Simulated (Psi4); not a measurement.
# CHFGaN (SMILES N#[C][GaH][F]): B3LYP/6-31G(d) (spherical functions)

What is the vertical ionisation energy of CHFGaN at B3LYP/6-31G* (spherical functions)? Input form: a QCSchema input.

The results are computed with Psi4 1.11.

## 1. The system as given

CHFGaN has 5 atoms, charge 0, and is taken as a singlet. SMILES: `N#[C][GaH][F]`. The shape is that of a PBE0-D4/def2-TZVP optimisation.

Bond lengths: N1–C2 1.152 Å, C2–Ga3 1.931 Å, Ga3–F4 1.741 Å, Ga3–H5 1.539 Å. Angles: N1–C2–Ga3 177.5°, C2–Ga3–F4 112.3°, C2–Ga3–H5 127.5°, F4–Ga3–H5 120.2°.

## 2. Energy and gradient at B3LYP/6-31G(d) (spherical functions)

The input, job.json:

```json
{
  "schema_name": "qcschema_input",
  "schema_version": 1,
  "molecule": {
    "schema_name": "qcschema_molecule",
    "schema_version": 2,
    "symbols": ["N", "C", "Ga", "F", "H"],
    "geometry": [2.29412752, -3.13165413, 2.39239327, 1.21131445, -1.63404618, 1.24022726, -0.49076187, 0.98076786, -0.65290038, -3.25921065, -0.10110035, -2.06471476, 0.33863892, 3.74675999, -0.99324005],
    "molecular_charge": 0,
    "molecular_multiplicity": 1,
    "fix_symmetry": "c1",
    "fix_com": true,
    "fix_orientation": true
  },
  "driver": "gradient",
  "model": {
    "method": "b3lyp",
    "basis": "6-31G*"
  },
  "keywords": {
    "reference": "rks",
    "puream": true,
    "e_convergence": 1e-09,
    "d_convergence": 1e-08,
    "scf_type": "pk",
    "dft_radial_points": 99,
    "dft_spherical_points": 590
  }
}
```

The run is started by

```console
$ psi4 --qcschema job.json -n 1 --memory 2200MB
```

stdout:

```text
[...]
  Running in c1 symmetry.
[...]
  Nuclear repulsion =  224.030503629408230
[...]
  Multiplicity = 1
[...]
  Nalpha       = 27
  Nbeta        = 27
[...]
    Number of basis functions: 76
[...]
   @RKS iter   1: -2116.05632755902934   -1.97022e+00   3.93110e-02 DIIS/ADIIS
[...]
   @RKS iter  13: -2117.93540151174284   -1.36424e-12   3.94436e-09 DIIS
[...]
    Orbital Energies [Eh]
    ---------------------
    Doubly Occupied:
       1A   -372.621560     2A    -46.013859     3A    -40.771662
       4A    -40.767149     5A    -40.766769     6A    -24.671957
       7A    -14.356750     8A    -10.221228     9A     -5.586954
      10A     -3.875598    11A     -3.865633    12A     -3.864598
      13A     -1.148986    14A     -0.919785    15A     -0.905953
      16A     -0.903725    17A     -0.902223    18A     -0.899252
      19A     -0.892613    20A     -0.551082    21A     -0.451465
      22A     -0.414613    23A     -0.401802    24A     -0.386075
      25A     -0.359834    26A     -0.356787    27A     -0.354078
[...]
  @RKS Final Energy: -2117.93540151174284
   => Energetics <=
    Nuclear Repulsion Energy =            224.0305036294082299
    One-Electron Energy =               -3393.5715747386680050
    Two-Electron Energy =                1130.7168495986186372
    DFT Exchange-Correlation Energy =     -79.1111800011016868
    Empirical Dispersion Energy =           0.0000000000000000
    VV10 Nonlocal Energy =                  0.0000000000000000
    Total Energy =                      -2117.9354015117428389
[...]
 Multipole Moments:
 ------------------------------------------------------------------------------------
     Multipole            Electronic (a.u.)      Nuclear  (a.u.)        Total (a.u.)
 ------------------------------------------------------------------------------------
 L = 1.  Multiply by 2.5417464519 to convert [e a0] to [Debye]
 Dipole X            :         20.9233544          -20.8810956            0.0422588
 Dipole Y            :         -0.3377866            1.5148045            1.1770179
 Dipole Z            :         15.2864272          -15.6274682           -0.3410411
 Magnitude           :                                                    1.2261591
[...]
  -Total Gradient:
     Atom            X                  Y                   Z
    ------   -----------------  -----------------  -----------------
       1       -0.013962598854     0.019829885217    -0.015021765416
       2        0.012267426154    -0.018174120097     0.013434017256
       3       -0.000459386633     0.000962234831    -0.000591527760
       4        0.003392226817     0.001069243098     0.001809549162
       5       -0.001309154976    -0.003770495382     0.000350526639
[...]
```

The result, in JSON:

```text
{
 "driver": "gradient",
 "model": {
  "method": "b3lyp",
  "basis": "6-31G*"
 },
 "success": true,
 "return_result": [-0.013962598853748676, 0.019829885216930077, -0.01502176541619249, 0.01226742615372256, -0.01817412009745467, 0.013434017256439557, -0.0004593866328977802, 0.0009622348305244471, -0.0005915277599160343, 0.00339222681653302, 0.0010692430979584236, 0.0018095491622091425, -0.0013091549759113655, -0.0037704953819297643, 0.00035052663946505067],
 "properties": {
  "calcinfo_nbasis": 76,
  "calcinfo_nmo": 76,
  "calcinfo_nalpha": 27,
  "calcinfo_nbeta": 27,
  "calcinfo_natom": 5,
  "nuclear_repulsion_energy": 224.03050362940823,
  "return_energy": -2117.935401511743,
  "return_gradient": [-0.013962598853748676, 0.019829885216930077, -0.01502176541619249, 0.01226742615372256, -0.01817412009745467, 0.013434017256439557, -0.0004593866328977802, 0.0009622348305244471, -0.0005915277599160343, 0.00339222681653302, 0.0010692430979584236, 0.0018095491622091425, -0.0013091549759113655, -0.0037704953819297643, 0.00035052663946505067],
  "scf_one_electron_energy": -3393.571574738668,
  "scf_two_electron_energy": 1130.7168495986186,
  "scf_xc_energy": -79.11118000110169,
  "scf_dipole_moment": [0.04225883954131149, 1.177017939796463, -0.34104106939578926],
  "scf_total_energy": -2117.935401511743,
  "scf_total_gradient": [-0.013962598853748676, 0.019829885216930077, -0.01502176541619249, 0.01226742615372256, -0.01817412009745467, 0.013434017256439557, -0.0004593866328977802, 0.0009622348305244471, -0.0005915277599160343, 0.00339222681653302, 0.0010692430979584236, 0.0018095491622091425, -0.0013091549759113655, -0.0037704953819297643, 0.00035052663946505067],
  "scf_iterations": 13
 }
}
```

Wall time 10 s (1 thread of Intel Xeon 6975P-C (Granite Rapids), shared host); peak memory 0.76 GiB.

## 3. The doublet cation, same level

The input, job.json:

```json
{
  "schema_name": "qcschema_input",
  "schema_version": 1,
  "molecule": {
    "schema_name": "qcschema_molecule",
    "schema_version": 2,
    "symbols": ["N", "C", "Ga", "F", "H"],
    "geometry": [2.29412752, -3.13165413, 2.39239327, 1.21131445, -1.63404618, 1.24022726, -0.49076187, 0.98076786, -0.65290038, -3.25921065, -0.10110035, -2.06471476, 0.33863892, 3.74675999, -0.99324005],
    "molecular_charge": 1,
    "molecular_multiplicity": 2,
    "fix_symmetry": "c1"
  },
  "driver": "gradient",
  "model": {
    "method": "b3lyp",
    "basis": "6-31G*"
  },
  "keywords": {
    "reference": "uks",
    "puream": true,
    "e_convergence": 1e-09,
    "d_convergence": 1e-08,
    "scf_type": "pk",
    "dft_radial_points": 99,
    "dft_spherical_points": 590,
    "maxiter": 100
  }
}
```

The run is started by

```console
$ psi4 --qcschema job.json -n 1 --memory 2200MB
```

stdout:

```text
[...]
  Running in c1 symmetry.
[...]
  Nuclear repulsion =  224.030503629408230
[...]
  Multiplicity = 2
[...]
  Nalpha       = 27
  Nbeta        = 26
[...]
    Number of basis functions: 76
[...]
   @UKS iter   1: -2115.50377375089693   -1.41767e+00   3.98710e-02 DIIS/ADIIS
[...]
   @UKS iter  27: -2117.48653297640385   -9.09495e-13   6.35894e-09 DIIS
[...]
   @S^2 Observed:                7.638740619E-01
[...]
    Orbital Energies [Eh]
    ---------------------
    Alpha Occupied:
       1A   -372.886926     2A    -46.278545     3A    -41.035440
       4A    -41.032637     5A    -41.031866     6A    -24.941130
       7A    -14.663903     8A    -10.517197     9A     -5.850665
      10A     -4.136757    11A     -4.130924    12A     -4.129229
      13A     -1.409128    14A     -1.211341    15A     -1.169799
      16A     -1.165810    17A     -1.165226    18A     -1.164285
      19A     -1.155968    20A     -0.816882    21A     -0.718123
      22A     -0.674561    23A     -0.672810    24A     -0.650066
      25A     -0.639676    26A     -0.631428    27A     -0.627917
    Alpha Virtual:
[...]
  @UKS Final Energy: -2117.48653297640385
   => Energetics <=
    Nuclear Repulsion Energy =            224.0305036294082299
    One-Electron Energy =               -3379.2178676853286561
    Two-Electron Energy =                1116.4942978242847857
    DFT Exchange-Correlation Energy =     -78.7934667447681676
    Empirical Dispersion Energy =           0.0000000000000000
    VV10 Nonlocal Energy =                  0.0000000000000000
    Total Energy =                      -2117.4865329764038506
[...]
 Multipole Moments:
 ------------------------------------------------------------------------------------
     Multipole            Electronic (a.u.)      Nuclear  (a.u.)        Total (a.u.)
 ------------------------------------------------------------------------------------
 L = 1.  Multiply by 2.5417464519 to convert [e a0] to [Debye]
 Dipole X            :         -1.1079041            2.0203330            0.9124289
 Dipole Y            :          2.1836385           -1.3013557            0.8822829
 Dipole Z            :         -1.3825174            1.6835789            0.3010615
 Magnitude           :                                                    1.3044491
[...]
  -Total Gradient:
     Atom            X                  Y                   Z
    ------   -----------------  -----------------  -----------------
       1       -0.022218961108     0.037688672818    -0.025818091371
       2        0.010688388892    -0.033218632083     0.017133472672
       3        0.019591408974     0.014069010352     0.007985932521
       4       -0.000709283284    -0.003014701986     0.000493654055
       5       -0.007422856028    -0.015609576663     0.000186565712
[...]
```

The result, in JSON:

```text
{
 "driver": "gradient",
 "model": {
  "method": "b3lyp",
  "basis": "6-31G*"
 },
 "success": true,
 "return_result": [-0.02221896110845306, 0.03768867281785626, -0.025818091370928442, 0.010688388892384632, -0.03321863208259046, 0.017133472672432343, 0.019591408974445522, 0.014069010351916426, 0.007985932520957143, -0.0007092832837503477, -0.003014701986088615, 0.0004936540550554494, -0.00742285602842889, -0.015609576662888855, 0.00018656571242451833],
 "properties": {
  "calcinfo_nbasis": 76,
  "calcinfo_nmo": 76,
  "calcinfo_nalpha": 27,
  "calcinfo_nbeta": 26,
  "calcinfo_natom": 5,
  "nuclear_repulsion_energy": 224.03050362940823,
  "return_energy": -2117.486532976404,
  "return_gradient": [-0.02221896110845306, 0.03768867281785626, -0.025818091370928442, 0.010688388892384632, -0.03321863208259046, 0.017133472672432343, 0.019591408974445522, 0.014069010351916426, 0.007985932520957143, -0.0007092832837503477, -0.003014701986088615, 0.0004936540550554494, -0.00742285602842889, -0.015609576662888855, 0.00018656571242451833],
  "scf_one_electron_energy": -3379.2178676853287,
  "scf_two_electron_energy": 1116.4942978242848,
  "scf_xc_energy": -78.79346674476817,
  "scf_dipole_moment": [0.9124288881295735, 0.8822828727359782, 0.30106145606181123],
  "scf_total_energy": -2117.486532976404,
  "scf_total_gradient": [-0.02221896110845306, 0.03768867281785626, -0.025818091370928442, 0.010688388892384632, -0.03321863208259046, 0.017133472672432343, 0.019591408974445522, 0.014069010351916426, 0.007985932520957143, -0.0007092832837503477, -0.003014701986088615, 0.0004936540550554494, -0.00742285602842889, -0.015609576662888855, 0.00018656571242451833],
  "scf_iterations": 27
 }
}
```

Wall time 22 s (1 thread of Intel Xeon 6975P-C (Granite Rapids), shared host); peak memory 0.75 GiB.

## 4. Results

At B3LYP/6-31G* (spherical functions):

| quantity | value |
| --- | --- |
| singlet CHFGaN: total energy | -2117.93540 Eh |
| singlet CHFGaN: dipole moment | 3.12 D |
| singlet CHFGaN: HOMO energy | -9.63 eV |
| singlet CHFGaN: LUMO energy | -2.69 eV |
| singlet CHFGaN: HOMO–LUMO gap | 6.95 eV |
| singlet CHFGaN: largest force on an atom | 1.467 eV/Å |
| doublet cation: total energy | -2117.48653 Eh |
| doublet cation: HOMO energy (highest over α and β) | -16.35 eV |
| doublet cation: LUMO energy (lowest over α and β) | -14.78 eV |
| doublet cation: ⟨S²⟩ | 0.764 |
| doublet cation: largest force on an atom | 2.612 eV/Å |
| vertical ionisation energy (to the doublet cation) | 12.214 eV |

**Reading.** Removing an electron at fixed nuclei costs 12.21 eV (282 kcal/mol). The largest force (singlet CHFGaN) is 1.47 eV/Å: the shape isn't a stationary point for this species at this level. The negative HOMO energy of the first species, 9.63 eV, lies 2.58 eV below that difference.
